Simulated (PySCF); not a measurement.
# C3H8Cl2O2Si: a tour of settings, part 2 of 2

PySCF 2.14.0. Atoms count from 0. Earlier steps stand in the parts before.

### 5 Nuclear shieldings: PBE0/pcSseg-1

What the job is given:

```
{"job": {"kind": "nmr", "xc": "PBE0", "basis": "pcSseg-1", "pop": false, "scf": {"conv": 1e-06}}, "charge": 0, "multiplicity": 1}
C      2.626340     0.405576    -0.936310
O      1.434256    -0.125002    -0.440178
Si     0.849679    -0.079143     1.070170
O     -0.565941    -0.876591     1.012738
C     -1.502082    -0.920124    -0.007142
C     -2.476309     0.249729     0.092510
Cl    -1.687359     1.759088    -0.385778
Cl    -3.880040    -0.040276    -0.950037
H      2.643931     1.491697    -0.823718
H      2.692381     0.151029    -1.994930
H      3.485886    -0.014020    -0.408941
H      1.592094    -0.909066     2.006787
H      0.698886     1.303920     1.520671
H     -2.069971    -1.851711     0.104417
H     -1.015734    -0.911877    -0.988298
H     -2.833617     0.375715     1.116627
```

Level: GIAO PBE0/pcSseg-1 NMR shielding, non-relativistic, gas phase.

The program printed:

```text
final grid: 134440 points
cycle   1  E = -1478.5606067929  dE =  1.080e+00  |g| = 9.267e-01  |ddm| = 3.576e+00
cycle   2  E = -1478.3212126441  dE =  2.394e-01  |g| = 1.458e+00  |ddm| = 1.912e+00
cycle   3  E = -1478.7169698053  dE = -3.958e-01  |g| = 6.566e-02  |ddm| = 1.309e+00
cycle   4  E = -1478.7177978978  dE = -8.281e-04  |g| = 2.277e-02  |ddm| = 8.005e-02
cycle   5  E = -1478.7178992761  dE = -1.014e-04  |g| = 5.947e-03  |ddm| = 2.684e-02
cycle   6  E = -1478.7179059066  dE = -6.631e-06  |g| = 2.411e-03  |ddm| = 6.711e-03
cycle   7  E = -1478.7179071073  dE = -1.201e-06  |g| = 5.375e-04  |ddm| = 2.513e-03
cycle   8  E = -1478.7179071726  dE = -6.521e-08  |g| = 1.540e-04  |ddm| = 6.060e-04
converged SCF energy = -1478.7179071726

GIAO shielding tensors (ppm)
atom      isotropic    diamagn.    paramagn.     s11        s22        s33       span
  0 C      135.786     239.421    -103.635    109.108    112.558    185.692     76.584
  1 O      327.716     401.566     -73.850    289.090    334.537    359.521     70.431
  2 Si     381.836     881.362    -499.526    352.159    379.447    413.903     61.744
  3 O      287.618     396.847    -109.228    247.809    277.454    337.591     89.782
  4 C      113.014     242.338    -129.324     85.125    110.448    143.469     58.344
  5 C      101.229     246.604    -145.375     63.643    117.442    122.602     58.959
  6 Cl     692.990    1147.830    -454.840    488.341    605.854    984.775    496.434
  7 Cl     710.244    1144.323    -434.079    418.234    682.495   1030.003    611.768
  8 H       27.914      27.865       0.050     23.425     26.053     34.266     10.841
  9 H       27.664      27.374       0.290     23.374     25.450     34.167     10.793
 10 H       27.973      26.664       1.309     23.493     25.487     34.939     11.446
 11 H       27.017      30.196      -3.179     23.092     24.718     33.242     10.150
 12 H       26.485      30.839      -4.353     22.590     26.501     30.365      7.774
 13 H       27.484      28.280      -0.796     21.346     29.521     31.586     10.240
 14 H       27.289      29.182      -1.893     23.402     28.163     30.300      6.899
 15 H       25.966      28.307      -2.341     21.354     26.457     30.088      8.734
```

Run time: 44 s. Hardware: 1 thread of Arm Neoverse N1, shared host; peak memory 0.88 GiB.

In short: δ C5 85.7, C4 73.9, C0 51.1, O3 48.5, H15 5.75, H11 4.97 ppm (means over like atoms).

### 6 Nuclear shieldings: B3LYP/6-31G*

Same as in step 5 but for these lines:

```diff
@@ -1,2 +1,2 @@
-{"job": {"kind": "nmr", "xc": "PBE0", "basis": "pcSseg-1", "pop": false, "scf": {"conv": 1e-06}}, "charge": 0, "multiplicity": 1}
+{"job": {"kind": "nmr", "xc": "B3LYP", "basis": "6-31G*", "pop": true}, "charge": 0, "multiplicity": 1}
 C      2.626340     0.405576    -0.936310
```

Level: GIAO B3LYP/6-31G* NMR shielding, non-relativistic, gas phase.

The program printed:

```text
coarse grid: 15264 points
cycle   1  E = -1479.4140946997  dE =  1.073e+00  |g| = 9.657e-01  |ddm| = 3.773e+00
cycle   2  E = -1479.0803194183  dE =  3.338e-01  |g| = 1.622e+00  |ddm| = 2.291e+00
cycle   3  E = -1479.5940336838  dE = -5.137e-01  |g| = 7.690e-02  |ddm| = 1.573e+00
cycle   4  E = -1479.5952852175  dE = -1.252e-03  |g| = 2.928e-02  |ddm| = 1.260e-01
cycle   5  E = -1479.5955116499  dE = -2.264e-04  |g| = 7.477e-03  |ddm| = 4.291e-02
cycle   6  E = -1479.5955243689  dE = -1.272e-05  |g| = 1.888e-03  |ddm| = 7.461e-03
cycle   7  E = -1479.5955252175  dE = -8.486e-07  |g| = 5.532e-04  |ddm| = 2.375e-03
final grid: 134440 points
cycle   8  E = -1479.5038642827  dE = -1.556e-05  |g| = 6.129e-03  |ddm| = 1.829e-02
cycle   9  E = -1479.5038561630  dE =  8.120e-06  |g| = 8.441e-03  |ddm| = 1.322e-02
cycle  10  E = -1479.5038735743  dE = -1.741e-05  |g| = 9.970e-04  |ddm| = 8.225e-03
cycle  11  E = -1479.5038738214  dE = -2.471e-07  |g| = 1.552e-04  |ddm| = 1.115e-03
cycle  12  E = -1479.5038738271  dE = -5.633e-09  |g| = 3.441e-05  |ddm| = 1.671e-04
cycle  13  E = -1479.5038738273  dE = -2.601e-10  |g| = 1.193e-05  |ddm| = 4.191e-05
converged SCF energy = -1479.5038738273

GIAO shielding tensors (ppm)
atom      isotropic    diamagn.    paramagn.     s11        s22        s33       span
  0 C      144.051     240.511     -96.460    118.832    124.152    189.170     70.338
  1 O      322.994     395.841     -72.846    289.604    327.479    351.900     62.296
  2 Si     429.025     882.265    -453.239    404.559    424.769    457.749     53.189
  3 O      286.704     389.930    -103.226    255.414    274.071    330.629     75.215
  4 C      123.174     242.935    -119.761     96.468    121.159    151.895     55.427
  5 C      111.914     249.007    -137.093     73.914    126.962    134.867     60.953
  6 Cl     706.872    1147.398    -440.526    500.585    613.180   1006.851    506.266
  7 Cl     719.908    1144.192    -424.284    433.097    684.733   1041.893    608.796
  8 H       28.693      28.227       0.466     24.318     26.968     34.794     10.475
  9 H       28.596      28.106       0.490     24.474     26.768     34.545     10.072
 10 H       28.751      27.303       1.448     24.365     26.520     35.367     11.002
 11 H       27.493      30.636      -3.143     23.479     25.123     33.876     10.397
 12 H       27.015      31.270      -4.255     23.142     26.710     31.192      8.050
 13 H       28.341      29.237      -0.896     22.444     30.616     31.965      9.521
 14 H       28.018      29.966      -1.948     24.253     28.780     31.021      6.769
 15 H       26.759      28.731      -1.972     22.128     27.347     30.803      8.675
```

Run time: 33 s. Hardware: 1 thread of Arm Neoverse N1, shared host; peak memory 0.76 GiB.

Key values: δ C5 80.0, C4 68.7, C0 47.9, O3 36.4, H15 5.75, H11 5.25 ppm (means over like atoms).

### 7 Summary of results

This closing draws on all 2 parts.

| quantity | value |
| --- | --- |
| ¹³C shifts against TMS (PBE0/pcSseg-1) | 85.7, 73.9, 51.2 ppm |
| ¹H shifts against TMS (PBE0/pcSseg-1, means over atoms taken as alike) | 5.75, 4.97, 4.33, 3.87 ppm |
| ¹⁷O shifts against H2O (PBE0/pcSseg-1) | 48.4, 8.4 ppm |
| ²⁹Si shifts against TMS (PBE0/pcSseg-1) | -32.7 ppm |
| ³⁵Cl shifts against HCl (PBE0/pcSseg-1, means over atoms taken as alike) | 248 ppm |
| potential on the surface of density 0.002 e/bohr³, 1st and 99th percentile | -0.91 V and 1.42 V |
| lowest singlet (PBE0/def2-SVPD) | 6.85 eV (181 nm), f = 0.007 |
| brightest single state of those computed | state 5, 7.39 eV, f = 0.015 |
| lowest triplet | 6.35 eV |
| largest coupling of the table (HCTH407/3-21G) | ¹J(Si,H) Si2–H11, -150.2 Hz (mean over like pairs) |

**Reading.** Single values in the summary come from the first sound run of each kind (PBE0/pcSseg-1; PBE0/def2-SVPD; HCTH407/3-21G), which need not be the best level. C5 stands next to heavy halogen, whose spin-orbit shielding this run leaves out, so the computed shift lies too far downfield, most of all for carbon beside Br or I. H15 (hydrogen on an sp3 CH bonded to 2 Cl) lies farthest downfield among hydrogen, at 5.75 ppm; its carbon carries Cl, which withdraws density. At PBE0/pcSseg-1: The widest tensor belongs to Cl6, Cl7: span 554 ppm, with a paramagnetic part of -444 ppm. The lowest singlet, at 6.85 eV, is HOMO→LUMO 0.49, HOMO−1→LUMO 0.39 and is weak; of the 6 states computed, the strongest absorption comes from state 5 at 7.39 eV. The lowest triplet lies 0.51 eV below the lowest singlet (triplets in Tamm-Dancoff, singlets in full TDDFT). The basis of HCTH407/3-21G has no polarisation functions, so its couplings are far from converged. Of the pairs tabulated at HCTH407/3-21G, Si2–H11 (mean over like pairs) couples most strongly (-150.2 Hz; Fermi contact -150.7 Hz). Couplings across rotatable bonds belong to this one conformer; where others are populated, the observed values are averages, and the simulated multiplets take (2 J gauche + J anti)/3 across rotating chain bonds. Couplings from bases without tight functions are rough.
